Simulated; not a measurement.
**CO2 (carbon dioxide): BLYP/STO-3G**

What is the electronic atomisation energy of CO2 (carbon dioxide) at BLYP/STO-3G? 

Program for the calculation: unnamed code.

## Step 1: The structure to begin with

CO2 has 3 atoms, charge 0, and is taken as a singlet. As SMILES, `O=C=O`. The shape is that of a PBE0-D4/def2-TZVP optimisation.

Bond lengths: O1–C2 1.157 Å, C2–O3 1.157 Å. Angles: O1–C2–O3 180.0°.

## Step 2: The energy at BLYP/STO-3G

Contents of input.yaml:

```yaml
crystal:
  periodic: [false, false, false]
  atoms:
    - {symbol: O, position_ang: [0.371620, -1.091900, 0.088230]}
    - {symbol: C, position_ang: [0.000120, 0.000050, 0.000070]}
    - {symbol: O, position_ang: [-0.371750, 1.091850, -0.088290]}
basis:
  gaussian:
    orbitals: STO-3G
hamiltonian:
  xc: {name: BLYP}
accuracy: high
```

Command:

```sh
$ dft run input.yaml --threads 1 --pin off --max-ram 3480MiB --events-out events.jsonl --progress --plain --runs-dir runs
```

Log:

```text
Warning: RAYON_NUM_THREADS=1 ignored (pool sized by the plan → 1); use --threads N
Functional definition: BLYP
  name "BLYP"
  parameter beta = 0.0042
  parameter a = 0.04918
  parameter b = 0.132
  parameter c = 0.2533
  parameter d = 0.349
  exchange = b88_x(beta = beta)
  correlation = lyp_c(a = a, b = b, c = c, d = d)
252 factors; integrals over basis functions are off by at most 2.2e-8 eV
mean field evaluation 1: about -5057.4853 eV, gradient 2.6e1 eV
mean field evaluation 2: about -5053.5538 eV, gradient 4.7e1 eV
mean field evaluation 4: about -5059.3618 eV, gradient 2.3e-2 eV
mean field evaluation 8: about -5059.3142 eV, gradient 3.9e-4 eV
mean field evaluation 16: about -5059.3142 eV, gradient 5.3e-9 eV
mean field -5059.31417163 eV, -185.9263664813 hartree, gradient 5.3e-9 eV, S^2 0.000000; 0 other end points of the search recorded, 0 dependent functions left out
reference -5059.31419297 eV, -185.9263672653 hartree; 11, 11 occupied and 4, 4 virtual orbitals, 252 factors
Total energy: -5059.31419297 eV, -185.9263672653 hartree
```

It took 0.52 s on 1 thread of Intel Xeon Platinum 8488C (Sapphire Rapids), shared host.

## Step 3: The C atom at the same level

Contents of run.yaml:

```yaml
crystal:
  periodic: [false, false, false]
  atoms:
    - {symbol: C, position_ang: [0.000000, 0.000000, 0.000000]}
basis:
  gaussian:
    orbitals: STO-3G
magnetization:
  spin_polarized: true
  initial_magnetization: 2
accuracy: high
hamiltonian:
  xc: {name: BLYP}
```

Run the same way, it converges to -37.33296 Eh (log not shown).

## Step 4: The O atom

Contents of run.yaml:

```yaml
crystal:
  periodic: [false, false, false]
  atoms:
    - {symbol: O, position_ang: [0.000000, 0.000000, 0.000000]}
basis:
  gaussian:
    orbitals: STO-3G
magnetization:
  spin_polarized: true
  initial_magnetization: 2
hamiltonian:
  xc: {name: BLYP}
accuracy: high
```

Command:

```sh
$ dft run run.yaml --threads 1 --pin off --max-ram 3480MiB --events-out events.jsonl --progress --plain --runs-dir runs
```

Log:

```text
Warning: RAYON_NUM_THREADS=1 ignored (pool sized by the plan → 1); use --threads N
Functional definition: BLYP
  name "BLYP"
  parameter beta = 0.0042
  parameter a = 0.04918
  parameter b = 0.132
  parameter c = 0.2533
  parameter d = 0.349
  exchange = b88_x(beta = beta)
  correlation = lyp_c(a = a, b = b, c = c, d = d)
15 factors; integrals over basis functions are off by at most 1.1e-9 eV
mean field evaluation 1: about -2013.8357 eV, gradient 5.5e-12 eV
mean field evaluation 2: about -2013.8366 eV, gradient 1.1e-11 eV
mean field evaluation 4: about -2013.8348 eV, gradient 0.0e0 eV
mean field evaluation 8: about -2013.8361 eV, gradient 2.5e-2 eV
mean field evaluation 16: about -2013.7134 eV, gradient 1.5e1 eV
mean field -2013.83662410 eV, -74.0071309082 hartree, gradient 0.0e0 eV, S^2 2.000000; 6 other end points of the search recorded, 0 dependent functions left out
reference -2013.83663798 eV, -74.0071314183 hartree; 5, 3 occupied and 0, 2 virtual orbitals, 15 factors
Total energy: -2013.83663798 eV, -74.0071314183 hartree
```

It took 0.32 s on 1 thread of Intel Xeon Platinum 8488C (Sapphire Rapids), shared host.

## Step 5: What came out

Level: BLYP/STO-3G.

| quantity | value |
| --- | --- |
| molecule: total energy | -185.92637 Eh |
| C atom: total energy | -37.33296 Eh |
| C atom: ⟨S²⟩ | 2.000 |
| O atom: total energy | -74.00713 Eh |
| O atom: ⟨S²⟩ | 2.000 |
| electronic atomisation energy | 15.759 eV |

Taking the molecule apart into free atoms costs 15.76 eV (1521 kJ/mol), before zero-point energy and without spin-orbit coupling.
